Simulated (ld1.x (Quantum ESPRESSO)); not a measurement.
# An ultrasoft potential for neodymium, from input to tests

Aim: build the potential from the settings below, then test how well it stands in for the atom: other configurations, scattering, ghost states and the plane-wave cutoff that it needs.

The numbers are computed with ld1.x (Quantum ESPRESSO) 7.5 (PBE, scalar-relativistic, spin-unpolarised reference atom).

## 1. The atom and the settings

Typed settings, in words:

```
element                 : neodymium (Nd, Z = 60)
type                    : ultrasoft
frozen core             : [Kr] 4d10
valence charge          : 14
reference configuration : 4f4 5s2 5p6 5d0 6s2 6p0
partial waves           : 5s (bound): rcut 2.05, rcutus 2.25 bohr; 6s (bound): rcut 2.05, rcutus 2.25 bohr; 5p (bound): rcut 2.25, rcutus 2.60 bohr; 6p (bound, empty): rcut 2.25, rcutus 2.60 bohr; 5d (bound, empty): rcut 3.60, rcutus 3.85 bohr; 5d channel at 0.95 Ry: rcut 3.60, rcutus 3.85 bohr; 4f (bound): rcut 1.40, rcutus 1.70 bohr; 4f channel at 1.15 Ry: rcut 1.40, rcutus 1.70 bohr
local potential         : all-electron potential smoothed inside 2.85 bohr (lloc = -1)
core correction         : Bessel-smoothed model core inside 1.55 bohr
augmentation charge     : PSQ, inside the norm-conserving radii
```

The nodes and maxima of the atom's own shells, from an earlier all-electron run, set the scale for the radii.

All-electron outer shells of the reference configuration (PBE, scalar-relativistic, ld1.x):

```json
{"shell": "4p", "level (eV)": "-225.97", "outermost node (bohr)": "0.32", "outermost maximum (bohr)": "0.59"}
{"shell": "4d", "level (eV)": "-116.67", "outermost node (bohr)": "0.29", "outermost maximum (bohr)": "0.62"}
{"shell": "5s", "level (eV)": "-40.46", "outermost node (bohr)": "0.72", "outermost maximum (bohr)": "1.32"}
{"shell": "5p", "level (eV)": "-22.09", "outermost node (bohr)": "0.77", "outermost maximum (bohr)": "1.50"}
{"shell": "6s", "level (eV)": "-3.50", "outermost node (bohr)": "1.77", "outermost maximum (bohr)": "3.78"}
{"shell": "5d", "level (eV)": "-1.92", "outermost node (bohr)": "0.88", "outermost maximum (bohr)": "2.24"}
{"shell": "4f", "level (eV)": "-1.75", "outermost node (bohr)": "–", "outermost maximum (bohr)": "0.67"}
{"shell": "6p", "level (eV)": "-1.23", "outermost node (bohr)": "2.14", "outermost maximum (bohr)": "5.04"}
```

## 2. Generating the potential

The input, Nd.in:

```
 &input
   title='Nd', zed=60., rel=1, dft='PBE', iswitch=3,
   config='[Xe] 4f4 5d0 6s2 6p0',
   nld=4, rlderiv=4.20, eminld=-5.0, emaxld=5.0, deld=0.02
 /
 &inputp
   pseudotype=3, tm=.true., lloc=-1, rcloc=2.85,
   nlcc=.true., new_core_ps=.true., rcore=1.55,
   which_augfun='PSQ', rmatch_augfun_nc=.true.,
   file_pseudopw='Nd.UPF', file_wfcaegen='ae.wfc', file_wfcncgen='nc.wfc', file_beta='beta', file_chi='chi', file_wfcusgen='us.wfc'
 /
8
5S  1  0   2.00   0.00  2.05  2.25  0.0
6S  2  0   2.00   0.00  2.05  2.25  0.0
5P  2  1   6.00   0.00  2.25  2.60  0.0
6P  3  1   0.00   0.00  2.25  2.60  0.0
5D  3  2   0.00   0.00  3.60  3.85  0.0
5D  3  2   0.00   0.95  3.60  3.85  0.0
4F  4  3   4.00   0.00  1.40  1.70  0.0
4F  4  3   0.00   1.15  1.40  1.70  0.0
 &test
   configts(1)='4f4 5s2 5p6 5d0 6s2 6p0'
 /
```

Run with:

```console
$ ld1.x < Nd.in > Nd.out
```

Output in Nd.out (without the banner and most projector matrices):

```text
     Program LD1 v.7.5
     --------------------------- All-electron run ----------------------------

     Nd
     scalar relativistic calculation

     atomic number is 60.00
     dft =PBE   lsd =0 sic =0 latt =0  beta=0.20 tr2=1.0E-14
     Exchange-correlation= PBE
                           (   1   4   3   4   0   0   0)
     mesh =1257 r(mesh) = 100.04854 a.u. xmin = -7.00 dx = 0.01250
     1 Ry =  13.60569312 eV, c = 137.03599908

     n l     nl                  e(Ry)          e(Ha)          e(eV)
     1 0     1S 1( 2.00)     -3190.1189     -1595.0594    -43403.7785
     2 0     2S 1( 2.00)      -515.9784      -257.9892     -7020.2431
     2 1     2P 1( 6.00)      -461.2298      -230.6149     -6275.3515
     3 0     3S 1( 2.00)      -111.9436       -55.9718     -1523.0700
     3 1     3P 1( 6.00)       -94.6801       -47.3401     -1288.1884
     4 0     4S 1( 2.00)       -22.2614       -11.1307      -302.8824
     4 1     4P 1( 6.00)       -16.6084        -8.3042      -225.9694
     3 2     3D 1(10.00)       -70.7413       -35.3706      -962.4844
     5 0     5S 1( 2.00)        -2.9740        -1.4870       -40.4628
     5 1     5P 1( 6.00)        -1.6235        -0.8117       -22.0885
     4 2     4D 1(10.00)        -8.5754        -4.2877      -116.6739
     4 3     4F 1( 4.00)        -0.1287        -0.0644        -1.7511
     5 2     5D 1( 0.00)        -0.1409        -0.0705        -1.9173
     6 0     6S 1( 2.00)        -0.2574        -0.1287        -3.5017
     6 1     6P 1( 0.00)        -0.0905        -0.0453        -1.2318

     final scf error:  2.0E-15 reached in  33 iterations

     Etot =  -19247.976099 Ry,   -9623.988049 Ha, -261882.056035 eV

     Ekin =   20487.125564 Ry,   10243.562782 Ha,  278741.543393 eV
     Encl =  -46749.361189 Ry,  -23374.680594 Ha, -636057.462031 eV
     Eh   =    7458.516287 Ry,    3729.258143 Ha,  101478.283748 eV
     Exc  =    -444.256760 Ry,    -222.128380 Ha,   -6044.421145 eV

     normalization and overlap integrals

     s(1S/1S) =  1.000000  <r> =   0.0236  <r2> =    0.0008  r(max) =   0.0151
     s(2S/2S) =  1.000000  <r> =   0.1010  <r2> =    0.0120  r(max) =   0.0857
     s(2P/2P) =  1.000000  <r> =   0.0888  <r2> =    0.0096  r(max) =   0.0693
     s(3S/3S) =  1.000000  <r> =   0.2663  <r2> =    0.0810  r(max) =   0.2449
     s(3P/3P) =  1.000000  <r> =   0.2645  <r2> =    0.0811  r(max) =   0.2389
     s(4S/4S) =  1.000000  <r> =   0.6073  <r2> =    0.4161  r(max) =   0.5659
     s(4P/4P) =  1.000000  <r> =   0.6431  <r2> =    0.4703  r(max) =   0.5875
     s(3D/3D) =  1.000000  <r> =   0.2417  <r2> =    0.0688  r(max) =   0.1956
     s(5S/5S) =  1.000000  <r> =   1.4729  <r2> =    2.4409  r(max) =   1.3240
     s(5P/5P) =  1.000000  <r> =   1.7289  <r2> =    3.3995  r(max) =   1.5003
     s(4D/4D) =  1.000000  <r> =   0.7070  <r2> =    0.5802  r(max) =   0.6176
     s(4F/4F) =  1.000001  <r> =   1.1296  <r2> =    1.8440  r(max) =   0.6657
     s(5D/5D) =  1.000000  <r> =   3.3226  <r2> =   13.7749  r(max) =   2.2382
     s(6S/6S) =  1.000000  <r> =   4.4360  <r2> =   22.3352  r(max) =   3.7835
     s(6P/6P) =  1.000000  <r> =   6.1391  <r2> =   43.2793  r(max) =   5.0438

     ------------------------ End of All-electron run ------------------------

     --------------------- Generating US pseudopotential ---------------------

      Generating local potential from pseudized AE potential:
      Matching radius rcloc =   2.8500

      Local pseudo, rcloc= 2.874 Estimated cut-off energy=     3.02 Ry

      Computing core charge for nlcc:

       r > 1.56 : true rho core
      Core charge pseudized with two Bessel functions
      Integrated core pseudo-charge :   4.63
      Wfc-us  5S rcutus= 2.238  Estimated cut-off energy=    10.86 Ry
      Wfc-us  6S rcutus= 2.238  Estimated cut-off energy=    21.50 Ry
      Wfc-us  5P rcutus= 2.600  Estimated cut-off energy=    12.52 Ry
      Wfc-us  6P rcutus= 2.600  Estimated cut-off energy=    22.75 Ry
      Wfc-us  5D rcutus= 3.879  Estimated cut-off energy=     7.65 Ry
      Wfc-us  5D rcutus= 3.879  Estimated cut-off energy=     6.77 Ry
      Wfc-us  4F rcutus= 1.700  Estimated cut-off energy=    54.84 Ry
      Wfc-us  4F rcutus= 1.700  Estimated cut-off energy=    90.91 Ry

     Q pseudized with Bessel functions
     Expected ecutrho=     299.7512 due to l1=  3   l2=  3

     ------------------- End of pseudopotential generation -------------------

     [... the all-electron block is printed once more ...]


     Computing logarithmic derivative in   4.20774
     Computing logarithmic derivative in   4.20774
     Computing the partial wave expansion
     R is outside the sphere for l=    0 j= 0.00
     R is outside the sphere for l=    0 j= 0.00
     R is outside the sphere for l=    1 j= 0.00
     R is outside the sphere for l=    1 j= 0.00
     R is outside the sphere for l=    2 j= 0.00
     R is outside the sphere for l=    2 j= 0.00
     R is outside the sphere for l=    3 j= 0.00
     R is outside the sphere for l=    3 j= 0.00

     ---------------------- Testing the pseudopotential ----------------------

     Nd
     scalar relativistic calculation

     atomic number is 60.00   valence charge is 14.00
     dft =PBE   lsd =0 sic =0 latt =0  beta=0.20 tr2=1.0E-14
     mesh =1257 r(mesh) = 100.04854 xmin = -7.00 dx = 0.01250

     n l     nl             e AE (Ry)        e PS (Ry)    De AE-PS (Ry)
     4 3     4F   1( 4.00)       -0.12871       -0.12861       -0.00010
     1 0     5S   1( 2.00)       -2.97396       -2.97408        0.00011
     2 1     5P   1( 6.00)       -1.62347       -1.62360        0.00012
     3 2     5D   1( 0.00)       -0.14092       -0.14097        0.00006
     2 0     6S   1( 2.00)       -0.25737       -0.25739        0.00002
     3 1     6P   1( 0.00)       -0.09054       -0.09056        0.00002

     eps = 3.3E-15  iter =  9

     Etot =  -19247.976099 Ry,   -9623.988049 Ha, -261882.056035 eV
     Etotps =  -121.877510 Ry,     -60.938755 Ha,   -1658.227994 eV

     Ekin =      32.182541 Ry,      16.091271 Ha,     437.865778 eV
     Encl =    -226.435429 Ry,    -113.217715 Ha,   -3080.810964 eV
     Ehrt =     101.526355 Ry,      50.763177 Ha,    1381.336424 eV
     Ecxc =     -23.615798 Ry,     -11.807899 Ha,    -321.309303 eV
     (Ecc =      -6.607298 Ry,      -3.303649 Ha,     -89.896873 eV)
     Epseu=      -5.535178 Ry,      -2.767589 Ha,     -75.309929 eV

     ---------------------- End of pseudopotential test ----------------------
```

Run time: 3.9 s. Hardware: 1 thread of Neoverse-V1, shared host. This counts the later configuration tests of the new file too.

All-electron and pseudo partial waves u(r) = r·R(r), from the program's wave files:

```csv
r (bohr),5d AE,5d PS
0.192,0.1313,0.0008
0.385,-0.1514,0.0059
0.578,-0.2292,0.0194
0.770,-0.1038,0.0436
0.962,0.0769,0.0796
1.155,0.2425,0.1272
1.348,0.3711,0.1839
1.540,0.4612,0.2457
1.732,0.5189,0.3087
1.925,0.5516,0.3686
2.118,0.5657,0.4209
2.310,0.5668,0.4620
2.502,0.5592,0.4905
2.695,0.5457,0.5059
2.888,0.5286,0.5089
3.080,0.5096,0.5019
3.272,0.4897,0.4877
3.465,0.4692,0.4691
3.658,0.4486,0.4487
3.850,0.4282,0.4282
4.043,0.4078,0.4078
4.235,0.3878,0.3878
4.428,0.3679,0.3679
4.620,0.3484,0.3484
4.812,0.3294,0.3294
5.005,0.3107,0.3107
```

## 3. Testing the new file in other configurations

The input, Nd.test.in:

```
 &input
   title='Nd', zed=60., rel=1, dft='PBE', iswitch=2,
   config='[Xe] 4f4 5d0 6s2 6p0'
 /
 &test
   file_pseudo='Nd.UPF', nconf=8,
   configts(1)='4f4 5s2 5p6 5d0 6s2 6p0',
   configts(2)='4f4 5s2 5p6 5d0 6s1 6p0',
   configts(3)='4f4 5s2 5p6 5d0 6s0 6p0',
   configts(4)='4f3 5s2 5p6 5d0 6s0 6p0',
   configts(5)='4f3 5s2 5p6 5d1 6s1 6p0',
   configts(6)='4f4 5s2 5p6 5d0.5 6s1.5 6p0',
   configts(7)='4f4 5s2 5p6 5d0 6s1 6p1',
   configts(8)='4f3 5s2 5p6 5d1 6s2 6p0'
 /
```

Run with:

```console
$ ld1.x < Nd.test.in > Nd.test.out
```

Nd.test.out, the pseudopotential blocks, each with the warnings that came before it:

```text
     ---------------------- Testing the pseudopotential ----------------------

     Nd
     scalar relativistic calculation

     atomic number is 60.00   valence charge is 14.00
     dft =PBE   lsd =0 sic =0 latt =0  beta=0.20 tr2=1.0E-14
     mesh =1257 r(mesh) = 100.04854 xmin = -7.00 dx = 0.01250

     n l     nl             e AE (Ry)        e PS (Ry)    De AE-PS (Ry)
     4 3     4F   1( 4.00)       -0.12871       -0.12861       -0.00010
     1 0     5S   1( 2.00)       -2.97396       -2.97408        0.00011
     2 1     5P   1( 6.00)       -1.62347       -1.62360        0.00012
     3 2     5D   1( 0.00)       -0.14092       -0.14097        0.00006
     2 0     6S   1( 2.00)       -0.25737       -0.25739        0.00002
     3 1     6P   1( 0.00)       -0.09054       -0.09056        0.00002

     eps = 3.4E-15  iter =  9

     Etot =  -19247.976098 Ry,   -9623.988049 Ha, -261882.056035 eV
     Etotps =  -121.877510 Ry,     -60.938755 Ha,   -1658.227994 eV

     Ekin =      32.182541 Ry,      16.091271 Ha,     437.865778 eV
     Encl =    -226.435429 Ry,    -113.217715 Ha,   -3080.810964 eV
     Ehrt =     101.526355 Ry,      50.763177 Ha,    1381.336424 eV
     Ecxc =     -23.615798 Ry,     -11.807899 Ha,    -321.309303 eV
     (Ecc =      -6.607298 Ry,      -3.303649 Ha,     -89.896873 eV)
     Epseu=      -5.535178 Ry,      -2.767589 Ha,     -75.309929 eV

     ---------------------- End of pseudopotential test ----------------------

     ---------------------- Testing the pseudopotential ----------------------

     Nd
     scalar relativistic calculation

     atomic number is 60.00   valence charge is 14.00
     dft =PBE   lsd =0 sic =0 latt =0  beta=0.20 tr2=1.0E-14
     mesh =1257 r(mesh) = 100.04854 xmin = -7.00 dx = 0.01250

     n l     nl             e AE (Ry)        e PS (Ry)    De AE-PS (Ry)
     4 3     4F   1( 4.00)       -0.56207       -0.56374        0.00166
     1 0     5S   1( 2.00)       -3.41257       -3.41197       -0.00060
     2 1     5P   1( 6.00)       -2.06109       -2.06028       -0.00082
     3 2     5D   1( 0.00)       -0.53759       -0.53686       -0.00073
     2 0     6S   1( 1.00)       -0.60255       -0.60236       -0.00020
     3 1     6P   1( 0.00)       -0.38499       -0.38494       -0.00006

     eps = 9.2E-16  iter = 10

     Etot =  -19247.549946 Ry,   -9623.774973 Ha, -261876.257938 eV
     Etotps =  -121.451283 Ry,     -60.725641 Ha,   -1652.428882 eV
     dEtot_ae =       0.426152 Ry
     dEtot_ps =       0.426227 Ry,   Delta E=      -0.000075 Ry

     Ekin =      31.742509 Ry,      15.871255 Ha,     431.878843 eV
     Encl =    -220.306144 Ry,    -110.153072 Ha,   -2997.417789 eV
     Ehrt =      95.692193 Ry,      47.846097 Ha,    1301.958616 eV
     Ecxc =     -23.348901 Ry,     -11.674450 Ha,    -317.677975 eV
     (Ecc =      -6.607298 Ry,      -3.303649 Ha,     -89.896873 eV)
     Epseu=      -5.230941 Ry,      -2.615470 Ha,     -71.170577 eV

     ---------------------- End of pseudopotential test ----------------------

     ---------------------- Testing the pseudopotential ----------------------

     Nd
     scalar relativistic calculation

     atomic number is 60.00   valence charge is 14.00
     dft =PBE   lsd =0 sic =0 latt =0  beta=0.20 tr2=1.0E-14
     mesh =1257 r(mesh) = 100.04854 xmin = -7.00 dx = 0.01250

     n l     nl             e AE (Ry)        e PS (Ry)    De AE-PS (Ry)
     4 3     4F   1( 4.00)       -1.07123       -1.07636        0.00513  !
     1 0     5S   1( 2.00)       -3.92700       -3.92674       -0.00027
     2 1     5P   1( 6.00)       -2.57111       -2.57010       -0.00101
     3 2     5D   1( 0.00)       -0.99726       -0.99684       -0.00042
     2 0     6S   1( 0.00)       -0.98448       -0.98428       -0.00020
     3 1     6P   1( 0.00)       -0.70745       -0.70744       -0.00001

     eps = 8.4E-15  iter =  9

     Etot =  -19246.757139 Ry,   -9623.378569 Ha, -261865.471244 eV
     Etotps =  -120.658413 Ry,     -60.329206 Ha,   -1641.641335 eV
     dEtot_ae =       1.218960 Ry
     dEtot_ps =       1.219097 Ry,   Delta E=      -0.000137 Ry

     Ekin =      31.125213 Ry,      15.562607 Ha,     423.480097 eV
     Encl =    -213.076676 Ry,    -106.538338 Ha,   -2899.055869 eV
     Ehrt =      89.284319 Ry,      44.642160 Ha,    1214.775049 eV
     Ecxc =     -23.065472 Ry,     -11.532736 Ha,    -313.821731 eV
     (Ecc =      -6.607298 Ry,      -3.303649 Ha,     -89.896873 eV)
     Epseu=      -4.925797 Ry,      -2.462898 Ha,     -67.018881 eV

     ---------------------- End of pseudopotential test ----------------------

     Warning: n=1, l=0 expected 0 nodes, found 1
     Warning: n=3, l=2 expected 0 nodes, found 1
     Warning: n=4, l=3 expected 0 nodes, found 1
     ---------------------- Testing the pseudopotential ----------------------

     Nd
     scalar relativistic calculation

     atomic number is 60.00   valence charge is 14.00
     dft =PBE   lsd =0 sic =0 latt =0  beta=0.20 tr2=1.0E-14
     mesh =1257 r(mesh) = 100.04854 xmin = -7.00 dx = 0.01250

     n l     nl             e AE (Ry)        e PS (Ry)    De AE-PS (Ry)
     4 3     4F   1( 3.00)       -2.26253       -2.29308        0.03055  !
     1 0     5S   1( 2.00)       -4.95712       -4.97351        0.01639  !
     2 1     5P   1( 6.00)       -3.53154       -3.53996        0.00842  !
     3 2     5D   1( 0.00)       -1.77290       -1.82280        0.04990  !
     2 0     6S   1( 0.00)       -1.56798       -1.58538        0.01740  !
     3 1     6P   1( 0.00)       -1.21126       -1.18583       -0.02543  !

     eps = 6.1E-15  iter = 13

     Etot =  -19245.107187 Ry,   -9622.553593 Ha, -261843.022501 eV
     Etotps =  -118.998739 Ry,     -59.499370 Ha,   -1619.060330 eV
     dEtot_ae =       2.868912 Ry
     dEtot_ps =       2.878770 Ry,   Delta E=      -0.009858 Ry

     Ekin =      32.145030 Ry,      16.072515 Ha,     437.355416 eV
     Encl =    -197.775262 Ry,     -98.887631 Ha,   -2690.869525 eV
     Ehrt =      76.871343 Ry,      38.435671 Ha,    1045.887899 eV
     Ecxc =     -21.802458 Ry,     -10.901229 Ha,    -296.637548 eV
     (Ecc =      -6.607298 Ry,      -3.303649 Ha,     -89.896873 eV)
     Epseu=      -8.437392 Ry,      -4.218696 Ha,    -114.796572 eV

     ---------------------- End of pseudopotential test ----------------------
```

4 tests gave no usable energy difference (4f3 5s2 5p6 5d1 6s1 6p0; 4f4 5s2 5p6 5d0.5 6s1.5 6p0; 4f4 5s2 5p6 5d0 6s1 6p1; 4f3 5s2 5p6 5d1 6s2 6p0); the test run stopped with "negative rho".

Excitation and ionisation energies from 4f4 5s2 5p6 5d0 6s2 6p0, with the error of the potential. A star marks tests that logged a warning. The frozen-core shift comes from a second all-electron run, not shown, with the core orbitals held at their reference shape; it is that run's ΔE less the relaxed one.

```tsv
valence configuration	charge	ΔE all-electron (eV)	error AE − PS (meV)	frozen-core shift (meV)
4f4 5s2 5p6 5d0 6s1 6p0	+1	5.798	-1.0	+2.6
4f4 5s2 5p6 5d0 6s0 6p0	+2	16.585	-1.9	+6.6
4f3 5s2 5p6 5d0 6s0 6p0 *	+3	39.034	-134	+106
```

## 4. Does it scatter like the atom?

Taken from the files of the generation run. The phase is arctan(r·u′/u) with u = r·R, unwrapped, with energies in Ry. A pole is an energy at which the radial function vanishes at the test radius. The pseudo phase is shifted by a multiple of π to meet the all-electron one at the reference energy. Levels narrower than the energy grid can be missing from the poles. Left out: s, where the overlap operator is not positive , so their phases aren't trusted. The last column is the largest difference on the grid between −1 and +1 Ry.

| channel | radius (bohr) | reference (Ry) | poles AE | poles PS | window around the reference with phases within 0.05 rad (Ry) | largest difference near zero (rad) |
| --- | --- | --- | --- | --- | --- | --- |
| p | 4.21 | -0.09 | -1.61, 1.18, 4.87 | -1.61, 1.15, 3.39 | below 1.9 | 0.005 |
| d | 4.21 | -0.14 | 0.08, 2.46 | 0.08, 2.30 | below 2.7 | 0.002 |
| f | 4.21 | -0.13 | -0.12, 1.70, 4.46 | -0.12, 1.70, 4.55 | below 2.8 | 0.001 |

Phases (rad) along the scan:

```csv
E (Ry),p AE,p PS,d AE,d PS
-5.00,1.460,1.460,1.464,1.463
-4.48,1.454,1.454,1.457,1.457
-3.96,1.446,1.446,1.450,1.450
-3.44,1.435,1.435,1.441,1.440
-2.92,1.421,1.421,1.429,1.429
-2.40,1.402,1.402,1.414,1.413
-1.88,1.363,1.363,1.392,1.392
-1.36,-1.775,-1.776,1.357,1.356
-0.84,-1.863,-1.863,1.284,1.283
-0.32,-2.098,-2.099,0.832,0.830
0.20,-3.805,-3.807,-1.670,-1.671
0.72,-4.574,-4.577,-2.040,-2.041
1.24,-4.726,-4.734,-3.993,-4.001
1.76,-4.826,-4.858,-4.558,-4.571
2.28,-4.992,-5.396,-4.684,-4.709
2.80,-6.162,-7.663,-4.759,-4.821
3.32,-7.579,-7.840,-4.843,-5.178
3.84,-7.746,-7.937,-5.048,-7.493
4.36,-7.812,-8.108,-6.967,-7.736
4.88,-7.855,-9.780,-7.658,-7.805
```

## 5. Cutoff and ghost test in a Bessel basis

A separate test, outside the generator: the pseudo-atom's Hamiltonian at the reference potential is diagonalised in spherical Bessel functions j_l(qr) that vanish at 20 bohr, with q² up to the cutoff.

No cutoffs are read. The overlap operator is not positive in s (lowest eigenvalue -0.338), so the test is not defined there. The ghost test is not conclusive.

## 6. Summary of results

| quantity | value |
| --- | --- |
| cutoffs | not determined |
| bound ghosts | not determined |
| largest test error (AE − PS) | -134 meV, for 4f3 5s2 5p6 5d0 6s0 6p0 (this test logged a warning) (4 tests unsolved) |
| largest phase difference near zero energy, channels read | 0.005 rad |
| lowest eigenvalue of the overlap (Bessel basis) | -0.338 (s) |
| density cutoff estimated by the generator | 300 Ry |

The overlap operator is not positive definite in s, so a plane-wave run would break down once the basis is large enough. By total energies transferability is poor: the largest error is 134 meV on 39.0 eV, for 4f3 5s2 5p6 5d0 6s0 6p0. Freezing the core accounts for most of it. The test run broke off, so later configurations gave nothing; the verdict rests on few tests. No cutoffs are read. Ghosts could not be judged. Near zero energy the phases of the channels with partial waves that could be evaluated agree within 0.005 rad. All of this concerns the isolated atom, not yet a solid.
